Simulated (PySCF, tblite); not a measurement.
# C5H9BSe: geometry, infrared bands and NMR shifts

Wanted: the infrared bands and NMR shifts of C5H9BSe (`B/C(=C\C)[Se]C=C`), by calculation.

The runs use tblite 0.8.0 and PySCF 2.14.0, with density-fitted response routines of our own; the level of theory stands in each step. All values are computed, except where a source is named. Atoms are numbered from 0 throughout.

## Step 1: The starting structure

16 atoms, charge 0, multiplicity 1; geometry from: force field or distance geometry start.

Bonds of the start (Å): B0–C1 1.56, C1–C2 1.33, C2–C3 1.49, C1–Se4 1.90, Se4–C5 1.89, C5–C6 1.32, B0–H7 1.18, B0–H8 1.20, C2–H9 1.08, C3–H10 1.12, C3–H11 1.11, C3–H12 1.09, C5–H13 1.11, C6–H14 1.07, C6–H15 1.10.

## Step 2: Optimising the geometry with GFN2-xTB

The job: settings as JSON, then the geometry in Å.

```
{"job": {"kind": "relax", "xc": "GFN2-xTB", "basis": "xTB"}, "charge": 0, "multiplicity": 1}
B     -0.258800    -1.145900     0.606900
C     -0.427300     0.395400     0.450600
C     -1.638200     0.877700     0.191000
C     -2.803000    -0.044000     0.029100
Se     0.992000     1.642200     0.643200
C      2.718900     0.955100     0.325500
C      3.063100    -0.315500     0.296600
H     -0.713300    -1.733600     1.518200
H      0.152900    -1.787500    -0.315800
H     -1.799300     1.936100     0.082600
H     -3.487500     0.056200     0.908000
H     -3.382600     0.295300    -0.851800
H     -2.483000    -1.084800    -0.082400
H      3.544800     1.676700     0.150600
H      2.397500    -1.138400     0.450900
H      4.116200    -0.575900     0.120300
```

Started as:

```console
OMP_NUM_THREADS=1 python probes_run.py task.json out
```

The driver reads the jobs from task.json and runs them one after another.

What it wrote:

```text
step      E/eV     max force
  0    -533.35514    1.400
  1    -533.45295    0.863
  2    -533.49804    0.581
  3    -533.51562    0.427
  4    -533.53068    0.297
  5    -533.54143    0.281
  6    -533.54893    0.241
  7    -533.55574    0.251
  8    -533.56286    0.369
  9    -533.57101    0.345
 10    -533.57827    0.241
 11    -533.58376    0.219
 12    -533.58966    0.273
 13    -533.59833    0.325
 14    -533.60960    0.401
 15    -533.62026    0.357
 16    -533.62877    0.277
 17    -533.63525    0.267
 18    -533.64071    0.204
 19    -533.64858    0.257
 20    -533.65775    0.266
 21    -533.66708    0.279
 22    -533.67463    0.290
 23    -533.68226    0.291
 24    -533.69142    0.272
 25    -533.69871    0.249
 26    -533.70427    0.255
 27    -533.70932    0.179
 28    -533.71516    0.143
 29    -533.71769    0.137
 30    -533.72073    0.136
 31    -533.72338    0.153
 32    -533.72694    0.157
 33    -533.73056    0.157
 34    -533.73475    0.201
 35    -533.73932    0.184
 36    -533.74329    0.178
 37    -533.74607    0.126
 38    -533.74825    0.154
 39    -533.75040    0.121
 40    -533.75237    0.083
 41    -533.75328    0.081
 42    -533.75412    0.104
 43    -533.75527    0.118
 44    -533.75702    0.098
 45    -533.75922    0.111
 46    -533.76182    0.133
 47    -533.76525    0.228
 48    -533.77050    0.321
 49    -533.77827    0.344
 50    -533.78691    0.239
 51    -533.79280    0.162
 52    -533.79514    0.211
 53    -533.79724    0.100
 54    -533.79911    0.090
 55    -533.80136    0.104
 56    -533.80320    0.092
 57    -533.80449    0.101
 58    -533.80572    0.101
 59    -533.80734    0.078
 60    -533.80836    0.050
 61    -533.80888    0.045
 62    -533.80918    0.049
 63    -533.80956    0.048
 64    -533.81012    0.049
 65    -533.81096    0.080
 66    -533.81214    0.117
 67    -533.81372    0.134
 68    -533.81549    0.111
 69    -533.81707    0.114
 70    -533.81852    0.099
 71    -533.82000    0.134
 72    -533.82170    0.117
 73    -533.82367    0.121
 74    -533.82590    0.095
 75    -533.82746    0.086
 76    -533.82875    0.082
 77    -533.82950    0.055
 78    -533.83011    0.048
 79    -533.83062    0.073
 80    -533.83117    0.065
 81    -533.83194    0.059
 82    -533.83270    0.059
 83    -533.83328    0.050
 84    -533.83376    0.045
 85    -533.83416    0.037
 86    -533.83441    0.034
 87    -533.83457    0.032
 88    -533.83468    0.024
 89    -533.83477    0.024
 90    -533.83488    0.022
 91    -533.83502    0.031
 92    -533.83520    0.039
 93    -533.83541    0.041
 94    -533.83563    0.030
 95    -533.83581    0.035
 96    -533.83595    0.037
 97    -533.83609    0.033
 98    -533.83624    0.032
 99    -533.83643    0.030
100    -533.83665    0.029
101    -533.83685    0.029
102    -533.83700    0.023
103    -533.83709    0.021
104    -533.83719    0.024
105    -533.83731    0.026
106    -533.83746    0.032
107    -533.83764    0.034
108    -533.83784    0.034
109    -533.83805    0.040
110    -533.83825    0.027
111    -533.83843    0.034
112    -533.83854    0.033
113    -533.83864    0.019
114    -533.83871    0.015
115    -533.83875    0.015
116    -533.83878    0.014
117    -533.83883    0.014
118    -533.83889    0.013
119    -533.83895    0.014
120    -533.83899    0.012
121    -533.83901    0.012
122    -533.83903    0.012
123    -533.83907    0.013
124    -533.83911    0.016
125    -533.83915    0.012
126    -533.83917    0.014
127    -533.83919    0.015
128    -533.83922    0.016
129    -533.83925    0.014
130    -533.83928    0.012
131    -533.83929    0.007
```

The steps of the relaxation: (not every step is listed)

```tsv
step	energy from step 0 (eV)	largest force (eV/Å)
0	0.0000	1.4003
1	-0.0978	0.8630
2	-0.1429	0.5805
3	-0.1605	0.4273
4	-0.1755	0.2967
5	-0.1863	0.2807
6	-0.1938	0.2407
7	-0.2006	0.2511
8	-0.2077	0.3689
19	-0.2934	0.2570
30	-0.3656	0.1360
41	-0.3981	0.0808
52	-0.4400	0.2111
63	-0.4544	0.0478
74	-0.4708	0.0953
85	-0.4790	0.0365
96	-0.4808	0.0373
107	-0.4825	0.0341
118	-0.4837	0.0132
126	-0.4840	0.0144
127	-0.4841	0.0148
128	-0.4841	0.0156
129	-0.4841	0.0136
130	-0.4841	0.0115
131	-0.4841	0.0075
```

Close pairs (by a distance rule), those that changed most:

```tsv
bond	before (Å)	after (Å)	change (Å)
C1–Se4	1.899	1.952	+0.053
C5–H13	1.111	1.082	-0.029
C3–H10	1.119	1.091	-0.028
B0–H8	1.197	1.172	-0.025
C6–H15	1.099	1.077	-0.022
C3–H11	1.108	1.089	-0.018
B0–C1	1.558	1.543	-0.015
C6–H14	1.070	1.083	+0.013
```

The final coordinates are the input of the step that follows.

## Step 3: Harmonic vibrations with GFN2-xTB

The job: settings as JSON, then the geometry in Å.

```
{"job": {"kind": "ir", "xc": "GFN2-xTB", "basis": "xTB"}, "charge": 0, "multiplicity": 1}
B      0.043123    -1.112741     0.921451
C     -0.354593     0.343095     0.600404
C     -1.519818     0.802740     0.127282
C     -2.713821    -0.036414    -0.166406
Se     0.946104     1.729275     1.043075
C      2.548416     0.900057     0.479541
C      2.662976    -0.313835    -0.030057
H      0.612863    -1.343827     1.917164
H     -0.302761    -1.992744     0.229592
H     -1.664141     1.870077    -0.014888
H     -3.475940     0.122339     0.597782
H     -3.144916     0.254355    -1.123744
H     -2.460276    -1.092447    -0.182743
H      3.401380     1.552240     0.613063
H      1.799032    -0.953104    -0.160049
H      3.614771    -0.720123    -0.327910
```

What it wrote:

```text
mode    cm-1     km/mol
  1      56.4      4.43
  2     115.5      6.43
  3     123.0      1.13
  4     141.9      4.72
  5     210.8      1.68
  6     221.4      1.11
  7     267.0      0.95
  8     332.5      1.46
  9     351.9      4.54
 10     374.4     10.49
 11     416.7      9.43
 12     536.0      6.11
 13     563.3      9.58
 14     586.4      2.70
 15     785.9      9.59
 16     823.4     91.70
 17     841.9     30.18
 18     856.6     73.82
 19     935.5     10.98
 20     966.6     27.44
 21     974.1     17.84
 22    1004.5     11.00
 23    1023.9      2.66
 24    1126.4      3.65
 25    1186.5     50.07
 26    1208.2     19.32
 27    1306.6      9.62
 28    1373.8      4.47
 29    1393.3      7.26
 30    1462.6     10.86
 31    1473.3     10.72
 32    1623.1     26.58
 33    1631.7     72.03
 34    2616.2     97.62
 35    2654.0    108.38
 36    2987.4     20.39
 37    3002.1     18.16
 38    3015.0     23.19
 39    3030.6     47.70
 40    3041.9     28.51
 41    3059.1     19.20
 42    3106.8     31.80
```

The strongest bands and the atoms that carry them (share of the mass-weighted mode):

```tsv
cm⁻¹	km/mol	atoms
823	91.7	H7 22 %, H8 21 %, H15 18 %, B0 14 %
857	73.8	H9 33 %, H7 21 %, B0 14 %, H8 11 %
1186	50.1	H7 34 %, H8 31 %, B0 19 %
1632	72.0	C6 47 %, C5 43 %
2616	97.6	H8 73 %, H7 22 %
2654	108.4	H7 70 %, H8 19 %, B0 11 %
3031	47.7	H14 86 %
3107	31.8	H15 89 %
```

## Step 4: NMR shieldings: PBE0/pcSseg-1

Same as in step 3 but for these lines:

```diff
@@ -1,2 +1,2 @@
-{"job": {"kind": "ir", "xc": "GFN2-xTB", "basis": "xTB"}, "charge": 0, "multiplicity": 1}
+{"job": {"kind": "nmr", "xc": "PBE0", "basis": "pcSseg-1"}, "charge": 0, "multiplicity": 1}
 B      0.043123    -1.112741     0.921451
```

With the program's defaults for keys left out, this is: GIAO PBE0/pcSseg-1 NMR shielding, non-relativistic, gas phase.

What it wrote:

```text
coarse grid: 60664 points
cycle   1  E = -2621.3801687205  dE = -3.210e-01  |g| = 7.517e-01  |ddm| = 3.804e+00
cycle   2  E = -2621.3694093718  dE =  1.076e-02  |g| = 5.950e-01  |ddm| = 7.529e-01
cycle   3  E = -2621.4151801711  dE = -4.577e-02  |g| = 1.971e-01  |ddm| = 6.366e-01
cycle   4  E = -2621.4246229913  dE = -9.443e-03  |g| = 5.931e-02  |ddm| = 2.613e-01
cycle   5  E = -2621.4254946634  dE = -8.717e-04  |g| = 1.545e-02  |ddm| = 5.557e-02
cycle   6  E = -2621.4255613270  dE = -6.666e-05  |g| = 2.818e-03  |ddm| = 1.962e-02
cycle   7  E = -2621.4255631860  dE = -1.859e-06  |g| = 1.309e-03  |ddm| = 3.705e-03
final grid: 128672 points
cycle   8  E = -2621.4255857080  dE =  5.204e-07  |g| = 1.983e-03  |ddm| = 2.980e-03
cycle   9  E = -2621.4255837694  dE =  1.939e-06  |g| = 3.377e-03  |ddm| = 4.274e-03
cycle  10  E = -2621.4255866674  dE = -2.898e-06  |g| = 3.054e-04  |ddm| = 2.880e-03
cycle  11  E = -2621.4255866919  dE = -2.444e-08  |g| = 2.741e-05  |ddm| = 2.789e-04
cycle  12  E = -2621.4255866920  dE = -1.728e-10  |g| = 1.047e-05  |ddm| = 3.508e-05
converged SCF energy = -2621.4255866920

GIAO shielding tensors (ppm)
atom      isotropic    diamagn.    paramagn.     s11        s22        s33       span
  0 B       32.906     192.999    -160.093    -23.624     -8.901    131.242    154.866
  1 C       35.876     258.979    -223.102    -65.018     40.139    132.508    197.526
  2 C       28.779     254.805    -226.027    -76.361     16.141    146.555    222.916
  3 C      161.990     248.572     -86.582    143.758    156.644    185.568     41.810
  4 Se    1139.665    2998.480   -1858.815    666.257   1082.520   1670.217   1003.960
  5 C       39.361     256.601    -217.240    -72.149     43.127    147.105    219.254
  6 C       74.089     256.678    -182.589    -37.283    107.730    151.820    189.102
  7 H       24.690      30.313      -5.623     18.260     25.727     30.082     11.822
  8 H       23.985      30.874      -6.889     17.642     25.991     28.323     10.681
  9 H       24.868      32.821      -7.953     21.230     21.938     31.436     10.206
 10 H       29.692      27.181       2.511     25.808     27.557     35.711      9.904
 11 H       29.532      28.469       1.063     25.924     27.360     35.313      9.390
 12 H       29.267      30.801      -1.534     25.017     29.462     33.322      8.305
 13 H       24.951      29.056      -4.105     22.885     23.707     28.260      5.375
 14 H       27.835      34.063      -6.227     25.286     26.751     31.469      6.183
 15 H       26.482      28.153      -1.671     22.948     24.546     31.952      9.004
```

It took 39 s on 1 thread of Arm Neoverse V2, shared host; peak memory 0.82 GiB.

Shifts follow as δ = σ(reference) − σ, with reference shieldings (ppm) from runs at the same level and on the same kind of geometry: 1H TMS 31.72, 13C TMS 186.9, 11B BF3·OEt2 100.1, 77Se Me2Se 1758. The references are single molecules in the gas phase. Atoms listed in one row are averaged.

```tsv
atoms	environment	σ (ppm)	δ (ppm)
C2	alkene CH	28.8	158.1
C1	fully substituted alkene carbon	35.9	151.0
C5	alkene CH	39.4	147.6
C6	terminal =CH2 carbon	74.1	112.8
C3	allylic methyl carbon	162.0	24.9
H7, H8	hydrogen on a boron bonded to C	24.34	7.38
H9	hydrogen on an alkene CH	24.87	6.85
H13	hydrogen on an alkene CH	24.95	6.77
H15	hydrogen on a terminal =CH2 carbon	26.48	5.23
H14	hydrogen on a terminal =CH2 carbon	27.84	3.88
H10, H11, H12	hydrogen on an allylic methyl carbon	29.50	2.22
B0	boron bonded to C, 2 H	32.9	67.2
Se4	selenium bonded to 2 C	1140	619
```

Charges from the same density, by scheme (e):

```tsv
atoms	Mulliken	IAO	Hirshfeld	ESP fit
B0	0.18	-0.02	0.11	0.35
C1	-0.45	-0.25	-0.10	-0.28
C2	-0.11	-0.08	-0.02	0.15
C3	-0.22	-0.43	-0.11	-0.38
Se4	0.07	0.24	0.07	-0.08
C5	-0.26	-0.28	-0.07	-0.25
C6	-0.17	-0.32	-0.11	-0.38
```

Mayer bond orders: B0–C1 0.95, C1–C2 1.77, C2–C3 1.08, C1–Se4 1.03, Se4–C5 1.07, C5–C6 1.89.

The fields below are evaluated on a grid from the run's orbitals.

Frontier orbitals at PBE0/pcSseg-1, with the share of their density that lies nearest to each atom:

```tsv
orbital	energy (eV)	lies on
HOMO	-5.98	Se4 58 %; C6 16 %; C2 7 %
LUMO	-1.95	B0 34 %; C2 18 %; H7, H8, H14 about 7 % each
```

ELF in a plane through or near 7 of the atoms.

Values, 10 rows by 14 columns:
```
0.00 0.00 0.00 0.00 0.00 0.00 0.00 0.00 0.00 0.00 0.00 0.00 0.00 0.00
0.00 0.00 0.00 0.00 0.00 0.00 0.01 0.17 0.04 0.00 0.00 0.00 0.00 0.00
0.00 0.00 0.00 0.00 0.00 0.00 0.54 1.00 0.97 0.00 0.01 0.00 0.00 0.00
0.00 0.00 0.09 0.21 0.24 0.38 0.49 1.00 0.85 0.80 0.97 0.06 0.00 0.00
0.00 0.00 0.35 0.71 0.58 0.79 0.26 0.76 0.09 0.84 0.80 0.29 0.01 0.00
0.00 0.00 0.02 0.42 0.89 0.19 0.45 0.23 0.80 0.92 0.34 0.76 0.05 0.00
0.00 0.00 0.89 0.99 0.24 0.77 0.59 0.38 0.57 0.70 0.10 0.11 0.00 0.00
0.00 0.00 0.90 0.98 0.21 0.66 0.80 0.23 0.88 0.99 0.05 0.00 0.00 0.00
0.00 0.00 0.00 0.01 0.03 0.63 0.88 0.37 0.03 0.37 0.00 0.00 0.00 0.00
0.00 0.00 0.00 0.00 0.00 0.02 0.06 0.00 0.00 0.00 0.00 0.00 0.00 0.00
```
The map spans 12.3 Å across and 9.2 Å up, centred on the molecule. Atoms in the plane (x, y in Å): C2 (1.5, -0.8), C3 (2.7, 0.0), C5 (-2.6, -0.9), H8 (0.3, 2.0), H9 (1.7, -1.9), H12 (2.5, 1.1), H13 (-3.4, -1.5).

On the surface of density 0.002 e/bohr³ the electrostatic potential runs from -0.90 V near Se4 to 0.99 V near H13.

## Step 5: Results

| quantity | value |
| --- | --- |
| strongest single infrared mode (GFN2-xTB) | 2654 cm⁻¹, 108 km/mol |
| zero-point energy (GFN2-xTB) | 75.5 kcal/mol |
| 13C shifts against TMS (PBE0/pcSseg-1) | 158.1, 151.0, 147.6, 112.8, 24.9 ppm |
| 1H shifts against TMS (PBE0/pcSseg-1, means over atoms taken as alike) | 7.38, 6.85, 6.77, 5.23, 3.88, 2.22 ppm |
| 11B shifts against BF3·OEt2 (PBE0/pcSseg-1) | 67.2 ppm |
| 77Se shifts against Me2Se (PBE0/pcSseg-1) | 619 ppm |
| surface potential, least and greatest | -0.90 V and 0.99 V |

Relaxing lowered the energy by 0.484 eV in 131 steps; the close pair that moved most is C1–Se4, from 1.899 to 1.952 Å. No mode is imaginary among the 42: a minimum at this level. The strongest single mode, at 2654 cm⁻¹, moves mainly H7. GFN2-xTB is a fitted tight-binding method: band positions and strengths are rough. Its intensities can rank the bands wrongly. At PBE0/pcSseg-1: Shielding is most anisotropic at Se4 (span 1004 ppm, paramagnetic term -1859 ppm). By nearest atom (PBE0/pcSseg-1), the HOMO sits on Se4 58 %; C6 16 % and the LUMO on B0 34 %; C2 18 %. Spin-orbit coupling is left out, which matters for shieldings and couplings at and beside the heavy atoms.
